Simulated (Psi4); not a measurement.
**CH2FNOSn (SMILES O=C=[N][SnH2][F]): PBE0/def2-TZVPD (density fitting, core potential, sweep point 4)**

What is the vertical ionisation energy of CH2FNOSn at PBE0/def2-TZVPD (density fitting, core potential, sweep point 4)? 

Program for the calculation: Psi4 1.11.

### 1 Starting point

The species is CH2FNOSn (7 atoms), meant as a singlet with charge 0. SMILES: `O=C=[N][SnH2][F]`. Geometry: relaxed at PBE0-D4/def2-TZVP. This is one conformer, not always the lowest.

Bond lengths: O1–C2 1.165 Å, C2–N3 1.203 Å, N3–Sn4 2.002 Å, Sn4–F5 1.915 Å, Sn4–H6 1.690 Å, Sn4–H7 1.694 Å. Angles: O1–C2–N3 176.3°, C2–N3–Sn4 138.7°, N3–Sn4–F5 104.6°, N3–Sn4–H6 107.3°, N3–Sn4–H7 109.3°, F5–Sn4–H6 107.1°, F5–Sn4–H7 106.4°, H6–Sn4–H7 120.9°.

### 2 A single-point energy at PBE0/def2-TZVPD (density fitting, core potential, sweep point 4)

ch2fnosn.in

```
memory 1600 MB

molecule geom {
  0 1
  O     -0.221700    -2.869300    -0.931600
  C     -0.121500    -1.906800    -0.283800
  N     -0.020900    -0.958200     0.449400
  Sn     0.157400     1.031600     0.318500
  F     -0.877100     1.510000    -1.220100
  H     -0.618600     1.696100     1.665200
  H      1.763800     1.428500    -0.043200
  units angstrom
  symmetry c1
}

set puream true
set scf_type df
set dft_radial_points 99
set dft_spherical_points 590

energy("pbe0/def2-TZVPD")
```

The run is started by

```
$ psi4 ch2fnosn.in ch2fnosn.out -n 1
```

ch2fnosn.out:

```text
[...]
    !!!  WARNING: ECP capability is in beta. Please check occupations closely.  !!!
[...]
  Running in c1 symmetry.
[...]
  Nuclear repulsion =  244.264027025863868
[...]
  Multiplicity = 1
[...]
  Nalpha       = 27
  Nbeta        = 27
[...]
    Number of basis functions: 228
[...]
   @DF-RKS iter   1:  -482.84239493727608   -1.22205e+00   4.77552e-03 DIIS/ADIIS
[...]
   @DF-RKS iter   9:  -483.31012259510982   -2.11366e-07   5.44588e-07 DIIS
[...]
    Orbital Energies [Eh]
    ---------------------
    Doubly Occupied:
       1A    -24.734455     2A    -19.252902     3A    -14.405057
       4A    -10.357319     5A     -5.197509     6A     -3.532108
       7A     -3.530703     8A     -3.528041     9A     -1.189467
      10A     -1.139784    11A     -1.102977    12A     -1.095947
      13A     -1.094060    14A     -1.092819    15A     -1.075894
      16A     -0.954460    17A     -0.607352    18A     -0.530663
      19A     -0.485262    20A     -0.483760    21A     -0.477404
      22A     -0.429060    23A     -0.427909    24A     -0.405328
      25A     -0.375725    26A     -0.329730    27A     -0.318514
[...]
  @DF-RKS Final Energy:  -483.31012259510982
   => Energetics <=
    Nuclear Repulsion Energy =            244.2640270258638679
    One-Electron Energy =               -1231.9588150205900092
    Two-Electron Energy =                 542.3726511525101159
    DFT Exchange-Correlation Energy =     -37.9879857528937777
    Empirical Dispersion Energy =           0.0000000000000000
    VV10 Nonlocal Energy =                  0.0000000000000000
    Total Energy =                       -483.3101225951097604
[...]
 Multipole Moments:
 ------------------------------------------------------------------------------------
     Multipole            Electronic (a.u.)      Nuclear  (a.u.)        Total (a.u.)
 ------------------------------------------------------------------------------------
 L = 1.  Multiply by 2.5417464519 to convert [e a0] to [Debye]
 Dipole X            :         10.8281368          -10.1364925            0.6916443
 Dipole Y            :         45.0643356          -44.1110157            0.9533199
 Dipole Z            :         19.3836038          -18.3843947            0.9992091
 Magnitude           :                                                    1.5445419
[...]
```

Run time: 47 s. Hardware: 1 thread of Intel Xeon Platinum 8259CL at 2.50GHz (Skylake/Cascade Lake), shared host; peak memory 1.1 GiB.

### 3 The doublet cation at the same level

calc.inp

```
memory 1600 MB

molecule m {
  1 2
  O     -0.221700    -2.869300    -0.931600
  C     -0.121500    -1.906800    -0.283800
  N     -0.020900    -0.958200     0.449400
  Sn     0.157400     1.031600     0.318500
  F     -0.877100     1.510000    -1.220100
  H     -0.618600     1.696100     1.665200
  H      1.763800     1.428500    -0.043200
  units angstrom
  symmetry c1
}

set {
  basis                def2-TZVPD
  reference            uks
  puream               true
  scf_type             df
  dft_radial_points    99
  dft_spherical_points 590
  maxiter              100
}

e_tot, wfn = energy("pbe0", return_wfn=True)
print_variables()
```

The run is started by

```
$ psi4 calc.inp calc.out -n 1
```

calc.out:

```text
[...]
    !!!  WARNING: ECP capability is in beta. Please check occupations closely.  !!!
[...]
  Running in c1 symmetry.
[...]
  Nuclear repulsion =  244.264027025863868
[...]
  Multiplicity = 2
[...]
  Nalpha       = 27
  Nbeta        = 26
[...]
    Number of basis functions: 228
[...]
   @DF-UKS iter   1:  -482.52046241306363   -9.00119e-01   4.27670e-03 ADIIS/DIIS
[...]
   @DF-UKS iter  14:  -482.91246673394551   -3.81354e-07   7.39366e-07 DIIS
[...]
   @S^2 Observed:                7.698256026E-01
[...]
    Orbital Energies [Eh]
    ---------------------
    Alpha Occupied:
       1A    -24.915156     2A    -19.557799     3A    -14.715802
       4A    -10.627911     5A     -5.404836     6A     -3.740853
       7A     -3.736622     8A     -3.734953     9A     -1.425478
      10A     -1.373390    11A     -1.317989    12A     -1.304231
      13A     -1.301324    14A     -1.298373    15A     -1.276175
      16A     -1.248282    17A     -0.854971    18A     -0.795968
      19A     -0.773216    20A     -0.750137    21A     -0.703018
      22A     -0.646157    23A     -0.620329    24A     -0.606430
      25A     -0.599164    26A     -0.582789    27A     -0.561759
    Alpha Virtual:
[...]
  @DF-UKS Final Energy:  -482.91246673394551
   => Energetics <=
    Nuclear Repulsion Energy =            244.2640270258638679
    One-Electron Energy =               -1219.5546297945243168
    Two-Electron Energy =                 530.0937214099066068
    DFT Exchange-Correlation Energy =     -37.7155853751917363
    Empirical Dispersion Energy =           0.0000000000000000
    VV10 Nonlocal Energy =                  0.0000000000000000
    Total Energy =                       -482.9124667339455073
[...]
 Multipole Moments:
 ------------------------------------------------------------------------------------
     Multipole            Electronic (a.u.)      Nuclear  (a.u.)        Total (a.u.)
 ------------------------------------------------------------------------------------
 L = 1.  Multiply by 2.5417464519 to convert [e a0] to [Debye]
 Dipole X            :         10.9032836          -10.1364925            0.7667911
 Dipole Y            :         43.0068977          -44.1110157           -1.1041180
 Dipole Z            :         19.2975179          -18.3843947            0.9131232
 Magnitude           :                                                    1.6250659
[...]
```

It took 2.2 min on 1 thread of Intel Xeon Platinum 8259CL at 2.50GHz (Skylake/Cascade Lake), shared host; peak memory 1.1 GiB.

### 4 Summary of results

At PBE0/def2-TZVPD (density fitting, core potential, sweep point 4):

| quantity | value |
| --- | --- |
| singlet CH2FNOSn: total energy | -483.31012 Eh |
| singlet CH2FNOSn: dipole moment | 3.93 D |
| singlet CH2FNOSn: HOMO energy | -8.67 eV |
| singlet CH2FNOSn: LUMO energy | -1.15 eV |
| singlet CH2FNOSn: HOMO–LUMO gap | 7.51 eV |
| doublet cation: total energy | -482.91247 Eh |
| doublet cation: HOMO energy (highest over α and β) | -15.08 eV |
| doublet cation: LUMO energy (lowest over α and β) | -12.94 eV |
| doublet cation: ⟨S²⟩ | 0.770 |
| vertical ionisation energy (to the doublet cation) | 10.821 eV |

Removing an electron at fixed nuclei costs 10.82 eV (250 kcal/mol). −ε(HOMO) before ionisation, 8.67 eV, is 2.15 eV below this ionisation energy.
